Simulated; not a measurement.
# SiGe3Ru: a trial structure relaxed, part 2 of 2

Aim: relax a trial structure of SiGe3Ru and see where it ends.

DFT PBE, scalar-relativistic, plane waves, PAW. Earlier steps stand in the parts before.

## Step 4: Spin check on a coarse mesh

File input.yaml:

```yaml
crystal:
  lattice:
    - [4.6514206093, 0.0, 0.0]
    - [0.0, 4.6514206093, 0.0]
    - [0.0, 0.0, 4.6514206093]
  atoms:
    - { symbol: Si, position: [0.5, 0.5, 0.5] }
    - { symbol: Ge, position: [0.0, 0.5, 0.5] }
    - { symbol: Ge, position: [0.5, 0.0, 0.5] }
    - { symbol: Ge, position: [0.5, 0.5, 0.0] }
    - { symbol: Ru, position: [0.0, 0.0, 0.0], spin: 1.0 }
basis:
  ecutwfc: 420
kpoints:
  mp_grid: { grid: [4, 4, 4] }
hamiltonian:
  xc: pbe
scf:
  occupations: { method: gaussian, width: 0.1 }
  lower_state_search: "off"
output:
  forces: true
  stress: true
  eigenvalues: true
  populations: true
magnetization:
  spin_polarized: true
```

On the command line:

```bash
dft run input.yaml --threads 1 --pin off --max-ram 2560MiB --backend cpu --events-out ev --progress --plain --runs-dir out
```

What it wrote, shortened:

```text
[...]
SCF converged after 23 iterations
Magnetization: 1.3223 μB (31.6611 up, 30.3389 down)
Absolute magnetization: 1.7215 μB (∫|ρ↑−ρ↓|, with the PAW one-centre terms)
Spin contamination: 0.1095 ħ² per cell (⟨S²⟩ above its minimum at these occupations)
Per-site moments (μB) at R_I (Å): [(-0.003937007390512295, 0.959355500668125), (-0.02037287963652903, 0.959355500668125), (-0.020372879636528524, 0.959355500668125), (-0.02037287963652896, 0.959355500668125), (1.4583866007927069, 1.356733560182093)]
Free energy (F): -19393.689505 eV
[...]
E sigma→0 (E₀):  -19393.675325 eV
Entropy (-TS):   -0.028361 eV (-5.672 meV/atom)
Fermi energy:    10.013590 eV
[...]
--- Forces (eV/Å), atoms counted from 1 ---
  atom   1  Si     0.00000000    -0.00000000    -0.00000000
  atom   2  Ge     0.00000000     0.00000000     0.00000000
  atom   3  Ge     0.00000000    -0.00000000     0.00000000
  atom   4  Ge     0.00000000     0.00000000     0.00000000
  atom   5  Ru    -0.00000000     0.00000000     0.00000000
[...]
--- Stress (GPa, compression-positive) ---
        1.269004       0.000000       0.000000
        0.000000       1.269004       0.000000
        0.000000       0.000000       1.269004
  P = ⅓ Tr σ = 1.2690 GPa (12.690 kbar)
--- Band table (eV; the first three rows and the last of 20) ---
[...]
--- Löwdin populations: 5 sites ---
  site symbol       q [e]    m [muB]
     0     Si      3.8740    -0.0041
     1     Ge     13.9876    -0.0672
     2     Ge     13.9876    -0.0672
     3     Ge     13.9876    -0.0672
     4     Ru     15.8875     1.5323
  spilling = 0.004449 (of n_electrons = 62.000000)
```

Wall time 33 s (1 thread of Intel Xeon at 2.50GHz (Skylake/Cascade Lake), shared host); peak memory 0.42 GiB.

Site by site:

```tsv
atom	moment in the atom's sphere (μB)	Löwdin electrons
Si1	0.00	3.87
Ge2	-0.02	13.99
Ge3	-0.02	13.99
Ge4	-0.02	13.99
Ru5	1.46	15.89
```

The Löwdin counts miss 0.28 of the 62 electrons, which the atomic orbitals do not span, so they are no charges.

The same cell is solved with trial moments on Ru. The largest site moment that stays is 1.46 μB and the cell's total 1.32 μB. The workflow keeps spin only above 0.25 μB on a site, so spin is kept from here on.

## Step 5: Full relaxation

The end of the coarse run is made exact in the group found at a tolerance of 0.06 Å and reduced to its primitive cell.

File input.yaml:

```yaml
crystal:
  lattice:
    - [4.6514206093, 0.0, 0.0]
    - [0.0, 4.6514206093, 0.0]
    - [0.0, 0.0, 4.6514206093]
  atoms:
    - { symbol: Si, position: [0.5, 0.5, 0.5] }
    - { symbol: Ge, position: [0.0, 0.5, 0.5] }
    - { symbol: Ge, position: [0.5, 0.0, 0.5] }
    - { symbol: Ge, position: [0.5, 0.5, 0.0] }
    - { symbol: Ru, position: [0.0, 0.0, 0.0], spin: 1.6 }
basis:
  ecutwfc: 420
kpoints:
  mp_grid: { grid: [8, 8, 8] }
hamiltonian:
  xc: pbe
scf:
  occupations: { method: gaussian, width: 0.1 }
output:
  forces: true
  stress: true
  eigenvalues: true
  populations: true
  write_density: true
  write_potential: true
  elf: true
  volumetric_format: npy
magnetization:
  spin_polarized: true
relax:
  adjacent_minimum: "off"
  f_tol: 0.01
  max_steps: 80
  cell: { stress_tol: 0.05 }
```

On the command line:

```bash
dft run input.yaml --threads 1 --pin off --max-ram 2560MiB --backend cpu --events-out ev --progress --plain --runs-dir out
```

What it wrote:

```text
Warning: RAYON_NUM_THREADS=1 ignored (pool sized by the plan → 1); use --threads N
Engine: dft, x86_64-unknown-linux-gnu
Pseudopotentials: kind: paw
Pseudopotential: Si, paw, valence charge 4, recommended cutoff 420 eV (normal), Si.paw
Pseudopotential: Ge, paw, valence charge 14, recommended cutoff 420 eV (normal), Ge.paw
Pseudopotential: Ru, paw, valence charge 16, recommended cutoff 420 eV (normal), Ru.paw
Functional definition: PBE
  parameter kappa = 0.804
  parameter beta = 0.06672455060314922
  exchange = pbe_x(kappa = kappa, mu = beta*pi^2/3)
  correlation = pbe_c(beta = beta)
Crystal: 5 atoms, lattice volume = 100.637 Å³
Basis set: ecut = 420 eV, 1935 PW (Γ), exchange–correlation on 64×64×64 points (8 copies of the dense FFT grid, shifted against one another)
Bands: 39, of which v1, the nominal top of the filled ones, is band 31 counted from 1 (30 counted from 0)
Symmetry: 48 space group operations
Space group: Pm-3m (ITA 221), of the structure as read, at distance tolerance 4.7e-5 Å
Magnetic group: BNS 221.92 (UNI 1594), of the structure as read, at distance tolerance 4.7e-5 Å
k-points: 35 of 512
Non-local potential: Si, projectors of the file, l = 0: 2, l = 1: 2, l = 2: 2
Non-local potential: Ge, projectors of the file, l = 0: 2, l = 1: 2, l = 2: 3, l = 3: 1
Non-local potential: Ru, projectors of the file, l = 0: 3, l = 1: 2, l = 2: 2, l = 3: 1
PAW form: soft (Blöchl's): semilocal exchange-correlation on the pseudo side does not see the compensation charge
PAW one-centre angular grid: Si, 110 points (default); XC on 64 Gauss nodes
PAW one-centre angular grid: Ge, 590 points (default); XC on 64 Gauss nodes
PAW one-centre angular grid: Ru, 590 points (default); XC on 64 Gauss nodes
Initial density: superposition of atomic densities (chi_scale 0.1, normalization cell)
Starting moments: Σ|m| = 1.6 μB on 1 of 5 sites
Initial wavefunctions: pseudopotential atomic-orbital guess
Functional: x = pbe(κ = 0.804, μ = 0.2195149727645171), c = pbe(β = 0.06672455060314922)
SCF iter   1: F=—  HF=-19394.242406 eV  |F-HF|=—  |Δ(HF+E_count)|=         —  Δρ=2.26e-2 (↑1.92e-2 ↓2.26e-2)  dr2=3.27e0  dr2_m=3.22e-2  M=1.633 μB ∫|m|=1.753 μB  β_m=0.30  ethr=3.10e-3  ⟨swp⟩=6.5  Hψ=10641  notcnv=0  defer=2
Mixer restart at iter 1: flushing history
preconditioner: auto → Kerker (q_TF=auto, 2.517 Å⁻¹)  [metal: Δε(μ)=0.037 eV  Ē_g=17.942 eV  σ=0.100 eV  W_gap=0.21  n_scr=26 (ndim 8)  ℏωp=27.2 eV  f_vac=0.000  D(μ)=5.96/eV (n_scr^D=56)]
spin=Collinear: Kerker preconditioning applied to the charge; magnetization (m = ρ↑ − ρ↓) channel mixes plain (no charge-response kernel on spin).
SCF iter   2: F=—  HF=-19393.942616 eV  |F-HF|=—  |Δ(HF+E_count)|=   3.00e-1  Δρ=1.54e-2 (↑1.26e-2 ↓1.54e-2)  dr2=1.43e0  dr2_m=2.13e-2  M=1.599 μB ∫|m|=1.765 μB  β_m=0.56  ethr=3.10e-3  ⟨swp⟩=2.0  Hψ=3624  notcnv=0  defer=88
SCF iter   3: F=—  HF=-19393.668312 eV  |F-HF|=—  |Δ(HF+E_count)|=   2.74e-1  Δρ=4.52e-3 (↑4.31e-3 ↓4.52e-3)  dr2=7.33e-2  dr2_m=2.88e-3  M=1.552 μB ∫|m|=1.789 μB  β_m=0.78  ethr=2.31e-3  ⟨swp⟩=2.4  Hψ=3789  notcnv=0  defer=117
SCF iter   4: F=—  HF=-19393.687308 eV  |F-HF|=—  |Δ(HF+E_count)|=         —  Δρ=1.84e-3 (↑1.02e-3 ↓1.84e-3)  dr2=3.34e-3  dr2_m=6.99e-4  M=1.548 μB ∫|m|=1.800 μB  β_m=0.78  ethr=1.18e-4  ⟨swp⟩=2.0  Hψ=5847  notcnv=0  defer=123
Mixer restart at iter 4: flushing history
SCF iter   5: F=—  HF=-19393.686143 eV  |F-HF|=—  |Δ(HF+E_count)|=   1.16e-3  Δρ=1.32e-3 (↑5.18e-4 ↓1.32e-3)  dr2=1.50e-3  dr2_m=3.96e-4  M=1.549 μB ∫|m|=1.803 μB  β_m=0.76  ethr=5.39e-6  ⟨swp⟩=2.0  Hψ=4820  notcnv=0  defer=123
SCF iter   6: F=—  HF=-19393.685914 eV  |F-HF|=—  |Δ(HF+E_count)|=   2.29e-4  Δρ=1.06e-3 (↑2.78e-4 ↓1.06e-3)  dr2=5.40e-4  dr2_m=2.83e-4  M=1.555 μB ∫|m|=1.812 μB  β_m=0.88  ethr=2.42e-6  ⟨swp⟩=2.0  Hψ=4602  notcnv=0  defer=123
SCF iter   7: F=—  HF=-19393.686393 eV  |F-HF|=—  |Δ(HF+E_count)|=   4.79e-4  Δρ=6.76e-4 (↑1.41e-4 ↓6.76e-4)  dr2=3.36e-4  dr2_m=1.14e-4  M=1.565 μB ∫|m|=1.825 μB  β_m=0.94  ethr=8.71e-7  ⟨swp⟩=2.0  Hψ=4908  notcnv=0  defer=123
SCF iter   8: F=—  HF=-19393.686527 eV  |F-HF|=—  |Δ(HF+E_count)|=   1.34e-4  Δρ=3.95e-4 (↑1.86e-4 ↓3.95e-4)  dr2=3.99e-4  dr2_m=1.78e-5  M=1.569 μB ∫|m|=1.829 μB  β_m=0.71  ethr=5.42e-7  ⟨swp⟩=2.0  Hψ=4949  notcnv=0  defer=123
SCF iter   9: F=—  HF=-19393.686500 eV  |F-HF|=—  |Δ(HF+E_count)|=   2.66e-5  Δρ=2.14e-4 (↑4.31e-5 ↓2.14e-4)  dr2=8.75e-5  dr2_m=1.03e-5  M=1.572 μB ∫|m|=1.833 μB  β_m=0.85  ethr=5.42e-7  ⟨swp⟩=2.0  Hψ=4794  notcnv=0  defer=123
SCF iter  10: F=—  HF=-19393.686544 eV  |F-HF|=—  |Δ(HF+E_count)|=   4.42e-5  Δρ=4.81e-5 (↑1.21e-5 ↓4.81e-5)  dr2=2.73e-6  dr2_m=6.32e-7  M=1.571 μB ∫|m|=1.831 μB  β_m=0.93  ethr=1.41e-7  ⟨swp⟩=2.0  Hψ=3731  notcnv=0  defer=123
SCF iter  11: F=—  HF=-19393.686545 eV  |F-HF|=—  |Δ(HF+E_count)|=   1.14e-6  Δρ=6.15e-6 (↑4.72e-6 ↓6.15e-6)  dr2=4.10e-8  dr2_m=1.93e-8  M=1.571 μB ∫|m|=1.831 μB  β_m=0.96  ethr=4.41e-9  ⟨swp⟩=2.0  Hψ=4936  notcnv=0  defer=123
SCF iter  12: F=—  HF=-19393.686545 eV  |F-HF|=—  |Δ(HF+E_count)|=  8.73e-10  Δρ=3.36e-6 (↑7.43e-7 ↓3.36e-6)  dr2=1.96e-8  dr2_m=3.01e-9  M=1.571 μB ∫|m|=1.831 μB  β_m=0.98  ethr=6.62e-11  ⟨swp⟩=2.0  Hψ=4933  notcnv=0  defer=123
SCF iter  13: F=-19393.686545 eV  HF=-19393.686545 eV  |F-HF|=2.65e-9  |Δ(HF+E_count)|=   3.81e-9  Δρ=1.01e-6 (↑2.90e-7 ↓1.01e-6)  dr2=3.23e-9  dr2_m=1.73e-10  M=1.571 μB ∫|m|=1.831 μB  ethr=3.17e-11  ⟨swp⟩=10.9  Hψ=15080  notcnv=0
SCF 1 converged in 13 iterations: F = -19393.686545 eV  dr2 = 3.23e-9
relax step   1: F+E_penalty+E_count = -19393.68654533 eV  Δ(F+E_penalty+E_count) = +0.000e0 eV  max|allowed force component| = 1.724e-28 eV/Å  Δτ_max = 0.0000 Å  P = +1.117 GPa  Ω = 100.637 Å³  (13 SCF iters, dr2 threshold 1.00e-7 eV, accepted)
[... 18 lines left out ...]
relax step   2: F+E_penalty+E_count = -19393.69161527 eV  Δ(F+E_penalty+E_count) = -5.070e-3 eV  max|allowed force component| = 6.048e-30 eV/Å  Δτ_max = 0.0000 Å  P = +0.353 GPa  Ω = 101.799 Å³  energy of the carried Pulay correction = -2.303e-4 eV  (10 SCF iters, dr2 threshold 5.00e-7 eV, accepted)
[... 15 lines left out ...]
relax step   3: F+E_penalty+E_count = -19393.69212724 eV  Δ(F+E_penalty+E_count) = -5.120e-4 eV  max|allowed force component| = 6.995e-30 eV/Å  Δτ_max = 0.0000 Å  P = +0.011 GPa  Ω = 102.345 Å³  energy of the carried Pulay correction = -3.378e-4 eV  (9 SCF iters, dr2 threshold 3.12e-7 eV, accepted)
[... 19 lines left out ...]
relax step   4: F+E_penalty+E_count = -19393.69247134 eV  Δ(F+E_penalty+E_count) = -3.441e-4 eV  max|allowed force component| = 1.178e-29 eV/Å  Δτ_max = 0.0000 Å  P = +0.011 GPa  Ω = 102.345 Å³  stress off target by 1.15e-2 GPa  SCF on the basis re-selected at this cell (its energy is not comparable with the rows above)  (13 SCF iters)
basis re-selected at this cell: Δ(F+E_penalty+E_count) = -3.441e-4 eV, ΔP = +0.000 GPa vs the last step (what re-selecting the basis moved, of the pressure what is left beyond the Pulay correction that the steps carried, after the strain that the cell walked since its last selection, with what the two solves' SCF thresholds leave and, on support functions, any second-order correction that the steps lacked; it is no measure of the basis error at this ecutwfc). This SCF's stress stands 1.15e-2 GPa from its target on what of the cell is left free (relax.cell.stress_tol is 5.00e-2 GPa) and its largest allowed force component is 1.18e-29 eV/Å (relax.f_tol is 1.00e-2 eV/Å): within both
SCF converged after 13 iterations
Magnetization: 1.6105 μB (31.8053 up, 30.1947 down)
Absolute magnetization: 1.8985 μB (∫|ρ↑−ρ↓|, with the PAW one-centre terms)
Spin contamination: 0.1209 ħ² per cell (⟨S²⟩ above its minimum at these occupations)
Per-site moments (μB) at R_I (Å): [(-0.0004829259608112541, 0.9647545798148194), (-0.015327442125331034, 0.9647545798148194), (-0.015327442125330708, 0.9647545798148194), (-0.015327442125331013, 0.9647545798148194), (1.6711507388301272, 1.364369011135674)]
Free energy (F): -19393.692471 eV
Harris-Foulkes:  -19393.692471 eV  (|F-HF|=3.64e-12)
Internal energy: -19393.667730 eV  (E = F + TS)
E sigma→0 (E₀):  -19393.680100 eV
Entropy (-TS):   -0.024742 eV (-4.948 meV/atom)
Fermi energy:    9.851954 eV
--- Per-component energies (eV) ---
  E_band       = -622.980607
  E_kinetic    = 885.401883
  E_local      = -8860.475669  (includes V_loc(G=0)·N_el)
  E_nonlocal   = 1623.057226
  E_hartree    = 3676.551817
  E_xc         = -468.924341
  E_vxc        = -474.414607  (∫ρ·V_xc dr)
  E_paw        = -10026.375256  (= ΣΔE_a)
  E_vpaw       = -1149.653875  (= ΣTr[D̂ρ^β])
  E_aug_tail   = 0.000730  (compensation charges beyond the density's cutoff)
  E_ewald      = -6222.904120
  E_smearing   = -0.024742  (= −TS)
  E_closure    = 0.000000  (closes the sum)
  Σ components = -19393.692471   (vs F -19393.692471, Δ=0.00e0)
--- Forces (eV/Å), atoms counted from 1 ---
  atom   1  Si    -0.00000000    -0.00000000     0.00000000
  atom   2  Ge    -0.00000000     0.00000000     0.00000000
  atom   3  Ge     0.00000000     0.00000000    -0.00000000
  atom   4  Ge     0.00000000     0.00000000    -0.00000000
  atom   5  Ru     0.00000000     0.00000000     0.00000000
  max |Σ_I F_I| component: 1.47e-29 eV/Å
--- Stress (GPa, compression-positive) ---
        0.011491      -0.000000       0.000000
       -0.000000       0.011491      -0.000000
        0.000000      -0.000000       0.011491
  P = ⅓ Tr σ = 0.0115 GPa (0.115 kbar)
--- Band table (eV; the first three rows and the last of 70) ---
  k-point 0 ↑: bands = ["-62.5430", "-32.5887", "-32.5887", "-32.5887", "-14.8921", "-14.8389", "-14.8389", "-14.8380", "-14.8380", "-14.8380", "-14.8229", "-14.8229", "-14.8222", "-14.8222", "-14.8222", "-14.8095", "-14.7701", "-14.7701", "-14.7701", "-2.9591", "3.0025", "3.0025", "4.5905", "4.5905", "4.5905", "6.8029", "8.4500", "8.4500", "8.5781", "8.5781", "8.5781", "11.5483", "11.5483", "11.5483", "11.7230", "11.7230", "11.7230", "13.8211", "15.1888"]
[... 3 lines left out ...]
--- Relaxed structure (3 steps of the walk, 3 accepted, 1 SCFs on fresh bases) ---
  F+E_penalty+E_count = -19393.69247134 eV   max|allowed force component| = 1.178e-29 eV/Å   (the final SCF, on the basis selected at the relaxed cell)
  cell:  # Å, volume = 102.3455 Å³
    - [4.677597962738518, 1.0191379289049122e-33, -9.62964972193618e-35]
    - [1.0191379289049122e-33, 4.677597962738518, 0.0]
    - [-9.62964972193618e-35, 0.0, 4.677597962738518]
  atoms:
    - { symbol: Si, position: [0.5, 0.5, 0.5] }
    - { symbol: Ge, position: [-2.442906721693169e-34, 0.5, 0.5] }
    - { symbol: Ge, position: [0.5, 1.9460443376203704e-34, 0.5] }
    - { symbol: Ge, position: [0.5, 0.5, -2.6223292492818806e-35] }
    - { symbol: Ru, position: [8.695091721288726e-35, -1.2421559601875016e-35, 1.5181906180085364e-35] }
--- Löwdin populations: 5 sites ---
  site symbol       q [e]    m [muB]
     0     Si      3.8593     0.0008
     1     Ge     14.0025    -0.0466
     2     Ge     14.0025    -0.0466
     3     Ge     14.0025    -0.0466
     4     Ru     15.8553     1.7447
  spilling = 0.004481 (of n_electrons = 62.000000)
```

Wall time 3.7 min (1 thread of Intel Xeon at 2.50GHz (Skylake/Cascade Lake), shared host); peak memory 0.56 GiB.

The steps of the relaxation:

```csv
step,E - E(step 1) (eV/cell),largest force component (eV/Å),pressure (GPa),volume (Å³)
1,0.0000,0.0000,1.12,100.64
2,-0.0051,0.0000,0.35,101.80
3,-0.0056,0.0000,0.01,102.35
4,-0.0059,0.0000,0.01,102.35
```

Step 1 is the start. Step 4 repeats the geometry before it on a plane-wave basis chosen anew for that cell, so its energy need not be comparable with the rows above.

|  | before | after | change |
| --- | --- | --- | --- |
| a (Å) | 4.651 | 4.678 | +0.6 % |
| b (Å) | 4.651 | 4.678 | +0.6 % |
| c (Å) | 4.651 | 4.678 | +0.6 % |
| volume (Å³/atom) | 20.13 | 20.47 | +1.7 % |
| shortest distance (Å) | 2.326 | 2.339 | +0.6 % |
| space group (0.01 Å) | Pm-3m | Pm-3m | same |

The run keeps the 48 symmetry operations of the start, so it could not have lowered the symmetry.

Per atom:

```tsv
atom	moment in the atom's sphere (μB)	Löwdin electrons
Si1	0.00	3.86
Ge2	-0.02	14.00
Ge3	-0.02	14.00
Ge4	-0.02	14.00
Ru5	1.67	15.86
```

The Löwdin counts miss 0.28 of the 62 electrons, which the atomic orbitals do not span, so they are no charges.

Density in a lattice plane of the grid's cell (edges 4.68 and 4.68 Å, at 0.500 of the third edge), which holds Si and Ge.

Ten even steps from '0' (0.01 e/Å³) to '9' (56.44 e/Å³):
```
000000000013531000000000
000000000000100000000000
000000000000000000000000
000000000000000000000000
000000000000000000000000
000000000000000000000000
000000000000000000000000
100000000000000000000000
531000000000000000000013
961000000000000000000016
531000000000000000000013
100000000000000000000000
000000000000000000000000
000000000000000000000000
000000000000000000000000
000000000000000000000000
000000000000000000000000
000000000000100000000000
000000000013531000000000
000000000016961000000000
```
Columns run along the first of these edges and rows up along the second, over one cell in 24 and 20 even steps from the bottom left corner. Atoms in the plane (fractional): Si at (0.50, 0.50), Ge at (1.00, 0.50), Ge at (0.50, 1.00).

ELF in the same plane.

Ten even steps from '0' (0.01) to '9' (0.82):
```
111224444310001344442211
111123444431113444432111
222222345554445554322222
443222345667776654322234
554432345789998754323445
444444446789998764444444
334456667777877776665443
112456888654445688865421
001357898633433689875310
400357999634743699975300
001357898633433689875310
112456888654445688865421
334456667777877776665443
444444446789998764444444
554432345789998754323445
443222345667776654322234
222222345554445554322222
111123444431113444432111
111224444310001344442211
111234544200400244543211
```
Columns run along the first of these edges and rows up along the second, over one cell in 24 and 20 even steps from the bottom left corner. Atoms in the plane (fractional): Si at (0.50, 0.50), Ge at (1.00, 0.50), Ge at (0.50, 1.00).

Both are smooth fields of the valence electrons: close to the nuclei they are not physical.

Spin density (up less down) in a lattice plane of the grid's cell (edges 4.68 and 4.68 Å, at 0.500 of the third edge), which holds Si and Ge.

Ten even steps from ' ' (-0.01 e/Å³) to '@' (0.00 e/Å³):
```
++++++==--::..  ..==##**++**##==..  ..::--==++++
++========--::::--++##%%%%%%##++--::::--========
================++**%%@@@@@@%%**++==============
::::--====++++**####%%@@@@@@%%####**++++====--::
  ..::--++****##%%%%@@@@@@@@@@%%%%##****++--::..
    ::--++**##%%%%%%%%@@@@@@%%%%%%%%##**++--::  
::::--==**##%%%%%%%%%%%%%%%%%%%%%%%%%%##**==--::
++******##%%%%%%%%%%%%%%%%%%%%%%%%%%%%%%##******
++**##%%@@@@@@@@%%%%%%%%%%%%%%%%%%@@@@@@@@%%##**
--++##@@@@@@@@@@%%%%%%%%%%%%%%%%%%@@@@@@@@@@##++
++**##%%@@@@@@@@%%%%%%%%%%%%%%%%%%@@@@@@@@%%##**
++******##%%%%%%%%%%%%%%%%%%%%%%%%%%%%%%##******
::::--==**##%%%%%%%%%%%%%%%%%%%%%%%%%%##**==--::
    ::--++**##%%%%%%%%@@@@@@%%%%%%%%##**++--::  
  ..::--++****##%%%%@@@@@@@@@@%%%%##****++--::..
::::--====++++**####%%@@@@@@%%####**++++====--::
================++**%%@@@@@@%%**++==============
++========--::::--++##%%%%%%##++--::::--========
++++++==--::..  ..==##**++**##==..  ..::--==++++
**++++==--::    ..==**++--++**==..    ::--==++++
```
Columns run along the first of these edges and rows up along the second, over one cell in 24 and 20 even steps from the bottom left corner. Atoms in the plane (fractional): Si at (0.50, 0.50), Ge at (1.00, 0.50), Ge at (0.50, 1.00).

The highest ELF values outside the cores: 0.82 on the Si–Ge line, 1.0 Å from Si.

## Step 6: What came out

This closing draws on all 2 parts. Changes of volume or cell count from the first structure of part 1.

```
                              quantity                                                                      value
symmetry at the end (tolerance 0.05 Å)                                                space group Pm-3m (No. 221)
                     conventional cell  a = 4.678 Å, b = 4.678 Å, c = 4.678 Å, α = 90.00°, β = 90.00°, γ = 90.00°
                                volume                                                              20.47 Å³/atom
              energy over the elements                                                              +1.15 eV/atom
                       gap on the mesh                                                               none (metal)
                          total moment                                                               1.61 μB/cell
```

**Reading.** The space group Pm-3m (No. 221) is kept, and the volume per atom grows by 15.2 % from the first guess. The formation energy is positive, so the separate elements lie lower. No finished test with a distortion of lower symmetry is shown, so the end may be a saddle point. Other magnetic orders were not searched.
